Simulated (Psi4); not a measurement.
# CH2Br2 (dibromomethane) at MP2/def2-SVPD, part 2 of 2

Psi4 1.11. The steps go on from the part before.

### 3 The doublet cation, same level

Contents of job.py:

```python
import psi4

psi4.set_memory(2200000000)
psi4.set_num_threads(1)
psi4.set_output_file('output.dat', False)

geom = psi4.geometry("""
1 2
Br    -0.582370    -0.873340     1.500320
C     -0.105050     0.124070    -0.071970
Br     1.613500    -0.344140    -0.794330
H     -0.075830     1.173320     0.198040
H     -0.850250    -0.079900    -0.832070
symmetry c1
""")

psi4.set_options({
    'basis': 'def2-SVPD',
    'reference': 'uhf',
    'puream': True,
    'e_convergence': 1e-09,
    'd_convergence': 1e-08,
    'scf_type': 'pk',
    'num_frozen_docc': 19,
    'mp2_type': 'conv',
    'maxiter': 100,
})

e_tot, wfn = psi4.energy("mp2", molecule=geom, return_wfn=True)
print(f'total energy {e_tot:.8f} hartree = {e_tot * 27.211386:.5f} eV')
```

Started as:

```console
$ python job.py
```

output.dat:

```text
Psi4 1.11 release

   => Loading Basis Set <=

    Name: DEF2-SVPD
    Role: ORBITAL
    Keyword: BASIS

         ---------------------------------------------------------
                                   SCF
                              UHF Reference
                        1 Threads,   2098 MiB Core
         ---------------------------------------------------------

  ==> Geometry <==

    Molecular point group: c1
    Full point group: C1

    Geometry (in Angstrom), charge = 1, multiplicity = 2:

       Center              X                  Y                   Z               Mass
    ------------   -----------------  -----------------  -----------------  -----------------
         BR          -1.043121047283    -0.329322446146     1.184857722876    78.918337600000
         C           -0.565801047283     0.668087553854    -0.387432277124    12.000000000000
         BR           1.152748952717     0.199877553854    -1.109792277124    78.918337600000
         H           -0.536581047283     1.717337553854    -0.117422277124     1.007825032230
         H           -1.311001047283     0.464117553854    -1.147532277124     1.007825032230

  Running in c1 symmetry.

  Rotational constants: A =      0.89149  B =      0.04104  C =      0.03954 [cm^-1]
  Rotational constants: A =  26726.26291  B =   1230.48877  C =   1185.31514 [MHz]
  Nuclear repulsion =  353.005280586444883

  Charge       = 1
  Multiplicity = 2
  Electrons    = 77
  Nalpha       = 39
  Nbeta        = 38

  ==> Algorithm <==

  SCF Algorithm Type is PK.
  DIIS enabled.
  MOM disabled.
  Fractional occupation disabled.
  Guess Type is SAD.
  Energy threshold   = 1.00e-09
  Density threshold  = 1.00e-08
  Integral threshold = 1.00e-12

  ==> Primary Basis <==

  Basis Set: DEF2-SVPD
    Blend: DEF2-SVPD
    Number of shells: 46
    Number of basis functions: 118
    Number of Cartesian functions: 128
    Spherical Harmonics?: true
    Max angular momentum: 2

  ==> Integral Setup <==

  Using in-core PK algorithm.
   Calculation information:
      Number of atoms:                   5
      Number of AO shells:              46
      Number of primitives:             92
      Number of atomic orbitals:       128
      Number of basis functions:       118

      Integral cutoff                 1.00e-12
      Number of threads:                 1

  Performing in-core PK
  Using 49301462 doubles for integral storage.
  We computed 527542 shell quartets total.
  Whereas there are 584821 unique shell quartets.

  ==> DiskJK: Disk-Based J/K Matrices <==

    J tasked:                  Yes
    K tasked:                  Yes
    wK tasked:                  No
    Memory [MiB]:             1573
    Schwarz Cutoff:          1E-12

  Minimum eigenvalue in the overlap matrix is 4.9596867455E-04.
  Reciprocal condition number of the overlap matrix is 6.4324360086E-05.
    Using symmetric orthogonalization.

  ==> Pre-Iterations <==

  SCF Guess: Superposition of Atomic Densities via on-the-fly atomic UHF (no occupation information).

   -------------------------
    Irrep   Nso     Nmo
   -------------------------
     A        118     118
   -------------------------
    Total     118     118
   -------------------------

  ==> Iterations <==

                        Total Energy        Delta E     RMS |[F,P]|

   @UHF iter SAD: -5179.59210220408386   -5.17959e+03   0.00000e+00
   @UHF iter   1: -5182.42897493253804   -2.83687e+00   1.24417e-02 ADIIS/DIIS
   @UHF iter   2: -5182.66912465914902   -2.40150e-01   6.80478e-03 ADIIS/DIIS
   @UHF iter   3: -5182.79977983228218   -1.30655e-01   6.63073e-04 ADIIS/DIIS
   @UHF iter   4: -5182.80428226075219   -4.50243e-03   2.51362e-04 ADIIS/DIIS
   @UHF iter   5: -5182.80548146395267   -1.19920e-03   8.18517e-05 DIIS
   @UHF iter   6: -5182.80576152081358   -2.80057e-04   3.17552e-05 DIIS
   @UHF iter   7: -5182.80580107375044   -3.95529e-05   1.23791e-05 DIIS
   @UHF iter   8: -5182.80580644282600   -5.36908e-06   5.17744e-06 DIIS
   @UHF iter   9: -5182.80580746262876   -1.01980e-06   3.08689e-06 DIIS
   @UHF iter  10: -5182.80580800216012   -5.39531e-07   1.78349e-06 DIIS
   @UHF iter  11: -5182.80580827742961   -2.75269e-07   1.42792e-06 DIIS
   @UHF iter  12: -5182.80580833568638   -5.82568e-08   1.60646e-06 DIIS
   @UHF iter  13: -5182.80580817496320    1.60723e-07   9.11862e-07 DIIS
   @UHF iter  14: -5182.80580814383575    3.11275e-08   3.22924e-07 DIIS
   @UHF iter  15: -5182.80580814684799   -3.01225e-09   1.45951e-07 DIIS
   @UHF iter  16: -5182.80580814696805   -1.20053e-10   5.38132e-08 DIIS
   @UHF iter  17: -5182.80580814703080   -6.27551e-11   1.54209e-08 DIIS
   @UHF iter  18: -5182.80580814702626    4.54747e-12   7.04710e-09 DIIS
  Energy and wave function converged.

  ==> Post-Iterations <==

   @Spin Contamination Metric:   1.274796637E-02
   @S^2 Expected:                7.500000000E-01
   @S^2 Observed:                7.627479664E-01
   @S   Expected:                5.000000000E-01
   @S   Observed:                5.000000000E-01

    Orbital Energies [Eh]
    ---------------------

    Alpha Occupied:

       1A   -490.260381     2A   -490.260356     3A    -65.425995
       4A    -65.425975     5A    -58.799554     6A    -58.799534
       7A    -58.797480     8A    -58.797458     9A    -58.795596
      10A    -58.795577    11A    -11.596066    12A    -10.118021
      13A    -10.118001    14A     -7.733717    15A     -7.733696
      16A     -7.731026    17A     -7.731006    18A     -7.721057
      19A     -7.721038    20A     -3.476091    21A     -3.476065
      22A     -3.475176    23A     -3.475156    24A     -3.466586
      25A     -3.466564    26A     -3.464168    27A     -3.464148
      28A     -3.462077    29A     -3.462057    30A     -1.373663
      31A     -1.284107    32A     -1.120648    33A     -0.908338
      34A     -0.821088    35A     -0.786954    36A     -0.708802
      37A     -0.689454    38A     -0.676909    39A     -0.654174

    Alpha Virtual:

      40A     -0.128754    41A     -0.079408    42A     -0.068963
      43A     -0.048236    44A     -0.039663    45A     -0.029899
      46A     -0.010848    47A     -0.007558    48A     -0.006332
      49A      0.008926    50A      0.039451    51A      0.041349
      52A      0.050206    53A      0.068139    54A      0.070888
      55A      0.108306    56A      0.108983    57A      0.109014
      58A      0.141946    59A      0.166292    60A      0.176299
      61A      0.216786    62A      0.238163    63A      0.244189
      64A      0.250226    65A      0.261509    66A      0.275947
      67A      0.284342    68A      0.296932    69A      0.315569
      70A      0.334346    71A      0.337926    72A      0.365553
      73A      0.367623    74A      0.545614    75A      0.576300
      76A      0.622350    77A      0.641403    78A      0.672596
      79A      0.675013    80A      0.688009    81A      0.703470
      82A      0.704910    83A      0.752172    84A      0.791670
      85A      0.811633    86A      0.813606    87A      0.842054
      88A      0.846966    89A      0.942782    90A      0.948233
      91A      0.955907    92A      0.979828    93A      1.021006
      94A      1.062009    95A      1.167621    96A      1.169394
      97A      1.271332    98A      1.577986    99A      1.618137
     100A      1.768712   101A      2.009029   102A      2.071515
     103A      2.082519   104A      2.218440   105A      2.300127
     106A      2.466154   107A      2.951978   108A      3.107742
     109A      3.764665   110A      3.768044   111A      3.771302
     112A      3.774246   113A      3.823015   114A      3.864172
     115A      3.917283   116A      3.964968   117A      4.080726
     118A      4.122882

    Beta Occupied:

       1A   -490.257867     2A   -490.257842     3A    -65.424694
       4A    -65.424674     5A    -58.796630     6A    -58.796608
       7A    -58.794882     8A    -58.794862     9A    -58.793330
      10A    -58.793311    11A    -11.596825    12A    -10.113303
      13A    -10.113280    14A     -7.729283    15A     -7.729263
      16A     -7.719616    17A     -7.719596    18A     -7.718270
      19A     -7.718250    20A     -3.472623    21A     -3.472603
      22A     -3.470738    23A     -3.470671    24A     -3.466036
      25A     -3.466015    26A     -3.459738    27A     -3.459682
      28A     -3.459193    29A     -3.459157    30A     -1.345930
      31A     -1.236255    32A     -1.084376    33A     -0.870272
      34A     -0.812017    35A     -0.778598    36A     -0.664040
      37A     -0.642082    38A     -0.550950

    Beta Virtual:

      39A     -0.373094    40A     -0.122895    41A     -0.074997
      42A     -0.067609    43A     -0.044558    44A     -0.038701
      45A     -0.028064    46A     -0.008856    47A     -0.006111
      48A     -0.001611    49A      0.019922    50A      0.043931
      51A      0.044335    52A      0.053700    53A      0.075162
      54A      0.081142    55A      0.111573    56A      0.113461
      57A      0.121946    58A      0.147254    59A      0.178089
      60A      0.180327    61A      0.218840    62A      0.239603
      63A      0.247259    64A      0.251461    65A      0.263692
      66A      0.281727    67A      0.288086    68A      0.299122
      69A      0.324217    70A      0.338820    71A      0.349273
      72A      0.366531    73A      0.367958    74A      0.555140
      75A      0.583966    76A      0.646438    77A      0.649717
      78A      0.686922    79A      0.705202    80A      0.715814
      81A      0.721444    82A      0.723329    83A      0.780346
      84A      0.804815    85A      0.820056    86A      0.834117
      87A      0.849075    88A      0.851395    89A      0.948290
      90A      0.968149    91A      0.976892    92A      0.985176
      93A      1.023366    94A      1.075992    95A      1.171308
      96A      1.175327    97A      1.276751    98A      1.584929
      99A      1.621205   100A      1.777818   101A      2.014364
     102A      2.078008   103A      2.086752   104A      2.217400
     105A      2.303255   106A      2.468711   107A      2.956933
     108A      3.112970   109A      3.776709   110A      3.780700
     111A      3.783971   112A      3.786208   113A      3.825893
     114A      3.876328   115A      3.928918   116A      3.967175
     117A      4.085340   118A      4.128281

    Final Occupation by Irrep:
              A
    DOCC [    38 ]
    SOCC [     1 ]
    NA   [    39 ]
    NB   [    38 ]

  @UHF Final Energy: -5182.80580814702626

   => Energetics <=

    Nuclear Repulsion Energy =            353.0052805864448828
    One-Electron Energy =               -7900.6150597547448342
    Two-Electron Energy =                2364.8039710212729005
    Total Energy =                      -5182.8058081470262550

  UHF NO Occupations:
  HONO-2 :   37  A 1.9990656
  HONO-1 :   38  A 1.9966145
  HONO-0 :   39  A 1.0000000
  LUNO+0 :   40  A 0.0033855
  LUNO+1 :   41  A 0.0009344
  LUNO+2 :   42  A 0.0007729
  LUNO+3 :   43  A 0.0005780

Computation Completed

Properties will be evaluated at   0.000000,   0.000000,   0.000000 [a0]

Properties computed using the SCF density matrix

 Multipole Moments:

 ------------------------------------------------------------------------------------
     Multipole            Electronic (a.u.)      Nuclear  (a.u.)        Total (a.u.)
 ------------------------------------------------------------------------------------

 L = 1.  Multiply by 2.5417464519 to convert [e a0] to [Debye]
 Dipole X            :          2.1761663           -2.6558432           -0.4796769
 Dipole Y            :         -2.5692646            3.1358289            0.5665643
 Dipole Z            :          1.4897394           -1.8184034           -0.3286640
 Magnitude           :                                                    0.8118529

 ------------------------------------------------------------------------------------

	total time  =          6 seconds =       0.10 minutes
 MINTS: Wrapper to libmints.

   Calculation information:
      Number of threads:                 1
      Number of atoms:                   5
      Number of AO shells:              46
      Number of SO shells:              46
      Number of primitives:             92
      Number of atomic orbitals:       128
      Number of basis functions:       118

      Number of irreps:                  1
      Integral cutoff                 1.00e-12
      Number of functions per irrep: [ 118 ]

 OEINTS: Overlap, kinetic, potential, dipole, and quadrupole integrals
         stored in file 35.

      Computing two-electron integrals...done
      Computed 21248922 non-zero two-electron integrals.
        Stored in file 33.

  Module OCC Options:
  ----------------------------------------------------------------------------
  ACTIVE                        => (empty)
  BASIS_RELATIVISTIC            => (empty)
  BENCH                         => (empty)
  CACHELEVEL                    => (empty)
  CCL_ENERGY                    => (empty)
  CC_MAXITER                    => (empty)
  CC_TYPE                       => (empty)
  CEPA_OS_SCALE                 => (empty)
  CEPA_SOS_SCALE                => (empty)
  CEPA_SS_SCALE                 => (empty)
  CEPA_TYPE                     => (empty)
  CI_TYPE                       => (empty)
  CUBEPROP_BASIS_FUNCTIONS      => (empty)
  CUBEPROP_FILEPATH             => (empty)
  CUBEPROP_ISOCONTOUR_THRESHOLD => (empty)
  CUBEPROP_ORBITALS             => (empty)
  CUBEPROP_TASKS                => (empty)
  CUBIC_BASIS_TOLERANCE         => (empty)
  CUBIC_BLOCK_MAX_POINTS        => (empty)
  CUBIC_GRID_OVERAGE            => (empty)
  CUBIC_GRID_SPACING            => (empty)
  CUTOFF                        => (empty)
  DDX                           => (empty)
  DEBUG                         => (empty)
  DERTYPE                       => (empty)
  DF_BASIS_CC                   => (empty)
  DIE_IF_NOT_CONVERGED          => (empty)
  DIIS_MAX_VECS                 => (empty)
  DIIS_MIN_VECS                 => (empty)
  DKH_ORDER                     => (empty)
  DOCC                          => (empty)
  DO_DIIS                       => (empty)
  DO_LEVEL_SHIFT                => (empty)
  DO_SCS                        => (empty)
  DO_SOS                        => (empty)
  E3_SCALE                      => (empty)
  EA_POLES                      => (empty)
  EKT_EA                        => (empty)
  EKT_IP                        => (empty)
  EP_EA_POLES                   => (empty)
  EP_IP_POLES                   => (empty)
  EP_MAXITER                    => (empty)
  EXTERNAL_POTENTIAL_SYMMETRY   => (empty)
  E_CONVERGENCE                 => 1e-09           !
  FREEZE_CORE                   => (empty)
  FREEZE_CORE_POLICY            => (empty)
  FROZEN_DOCC                   => (empty)
  FROZEN_UOCC                   => (empty)
  INTEGRAL_PACKAGE              => (empty)
  IP_POLES                      => (empty)
  LEVEL_SHIFT                   => (empty)
  LITERAL_CFOUR                 => (empty)
  LS_THC_BASIS_TOLERANCE        => (empty)
  LS_THC_DF                     => (empty)
  LS_THC_PRUNING_SCHEME         => (empty)
  LS_THC_RADIAL_POINTS          => (empty)
  LS_THC_SPHERICAL_POINTS       => (empty)
  LS_THC_S_EPSILON              => (empty)
  LS_THC_WEIGHTS_TOLERANCE      => (empty)
  MAT_NUM_COLUMN_PRINT          => (empty)
  MAX_MOGRAD_CONVERGENCE        => (empty)
  MAX_RADIAL_MOMENT             => (empty)
  MBIS_D_CONVERGENCE            => (empty)
  MBIS_MAXITER                  => (empty)
  MBIS_PRUNING_SCHEME           => (empty)
  MBIS_RADIAL_POINTS            => (empty)
  MBIS_SPHERICAL_POINTS         => (empty)
  MOGRAD_DAMPING                => (empty)
  MOLDEN_WITH_VIRTUAL           => (empty)
  MO_MAXITER                    => (empty)
  MO_READ                       => (empty)
  MO_STEP_MAX                   => (empty)
  MO_WRITE                      => (empty)
  MP2_OS_SCALE                  => (empty)
  MP2_SOS_SCALE                 => (empty)
  MP2_SOS_SCALE2                => (empty)
  MP2_SS_SCALE                  => (empty)
  MP2_TYPE                      => CONV            !
  MP_TYPE                       => (empty)
  NAT_ORBS                      => (empty)
  NUM_FROZEN_DOCC               => 19              !
  NUM_FROZEN_UOCC               => (empty)
  NUM_GPUS                      => (empty)
  OCC_ORBS_PRINT                => (empty)
  OEPROP                        => (empty)
  OPT_METHOD                    => (empty)
  ORBITAL_OPTIMIZER_PACKAGE     => (empty)
  ORB_OPT                       => FALSE           !
  ORB_RESP_SOLVER               => (empty)
  ORTH_TYPE                     => (empty)
  OS_SCALE                      => (empty)
  PARENT_SYMMETRY               => (empty)
  PCG_BETA_TYPE                 => (empty)
  PCG_CONVERGENCE               => (empty)
  PCG_MAXITER                   => (empty)
  PCM                           => (empty)
  PE                            => (empty)
  PRINT                         => (empty)
  PRINT_NOONS                   => (empty)
  PROPERTIES                    => (empty)
  PROPERTIES_ORIGIN             => (empty)
  PUREAM                        => TRUE            !
  QC_MODULE                     => (empty)
  RAS1                          => (empty)
  RAS2                          => (empty)
  RAS3                          => (empty)
  RAS4                          => (empty)
  RELATIVISTIC                  => (empty)
  RELAXED                       => (empty)
  REMP_A                        => (empty)
  RESTRICTED_DOCC               => (empty)
  RESTRICTED_UOCC               => (empty)
  RMS_MOGRAD_CONVERGENCE        => (empty)
  R_CONVERGENCE                 => (empty)
  SCF_TYPE                      => PK              !
  SCREENING                     => (empty)
  SCS_TYPE                      => (empty)
  SOCC                          => (empty)
  SOS_TYPE                      => (empty)
  SPIN_SCALE_TYPE               => NONE            !
  SS_SCALE                      => (empty)
  SYMMETRIZE                    => (empty)
  TPDM_ABCD_TYPE                => (empty)
  WFN                           => (empty)
  WFN_TYPE                      => OMP2            !
  WRITER_FILE_LABEL             => (empty)
  ZORA_BASIS_TOLERANCE          => (empty)
  ZORA_NR_DEBUG                 => (empty)
  ZORA_PRUNING_SCHEME           => (empty)
  ZORA_RADIAL_POINTS            => (empty)
  ZORA_SPHERICAL_POINTS         => (empty)

 ==============================================================================
 ==============================================================================
 ==============================================================================

                             MP2

 ==============================================================================
 ==============================================================================
 ==============================================================================

	MO spaces per irreps...

	IRREP   FC   AOCC  BOCC  AVIR    BVIR  FV
	==========================================
	   A    19    20    19    79     80     0
	==========================================

	Computing MP2 energy using SCF MOs (Canonical MP2)...
	==============================================================================
	Nuclear Repulsion Energy (a.u.)    :   353.00528058644488
	SCF Energy (a.u.)                  : -5182.80580814702626
	REF Energy (a.u.)                  : -5182.80580814702626
	Alpha-Alpha Contribution (a.u.)    :    -0.09338415881474
	Alpha-Beta Contribution (a.u.)     :    -0.43553284988050
	Beta-Beta Contribution (a.u.)      :    -0.09825232403590
	Scaled_SS Correlation Energy (a.u.):    -0.06387882761688
	Scaled_OS Correlation Energy (a.u.):    -0.52263941985660
	SCS-MP2 Total Energy (a.u.)        : -5183.39232639449983
	SOS-MP2 Total Energy (a.u.)        : -5183.37200085187123
	SCSN-MP2 Total Energy (a.u.)       : -5183.14308835684369
	SCS-MP2-VDW Total Energy (a.u.)    : -5183.45910843629827
	SOS-PI-MP2 Total Energy (a.u.)     : -5183.41555413685910
	MP2 Correlation Energy (a.u.)      :    -0.62716933273115
	MP2 Total Energy (a.u.)            : -5183.43297747975703
	==============================================================================

	total time  =          4 seconds =       0.07 minutes
```

The script printed:

```text
total energy -5183.43297748 hartree = -141048.39556 eV
```

Run time: 14 s. Hardware: 1 thread of Intel Xeon 6975P-C (Granite Rapids), shared host; peak memory 1 GiB.

### 4 Outcome

The summary covers parts 1 to 2.

Level: MP2/def2-SVPD, 19 core orbitals frozen.

```
                                                                  quantity           value
                                              singlet CH2Br2: total energy  -5183.82756 Eh
                       singlet CH2Br2: HOMO energy (Hartree–Fock orbitals)       -11.10 eV
                       singlet CH2Br2: LUMO energy (Hartree–Fock orbitals)         1.74 eV
                     singlet CH2Br2: HOMO–LUMO gap (Hartree–Fock orbitals)        12.85 eV
              singlet CH2Br2: correlation energy (19 core orbitals frozen)      -627.6 mEh
                                              doublet cation: total energy  -5183.43298 Eh
doublet cation: HOMO energy (Hartree–Fock orbitals) (highest over α and β)       -14.99 eV
 doublet cation: LUMO energy (Hartree–Fock orbitals) (lowest over α and β)       -10.15 eV
              doublet cation: correlation energy (19 core orbitals frozen)      -627.2 mEh
                         doublet cation: ⟨S²⟩ of the reference determinant           0.763
                        vertical ionisation energy (to the doublet cation)       10.737 eV
```

**Reading.** The vertical ionisation energy comes to 10.74 eV (248 kcal/mol).
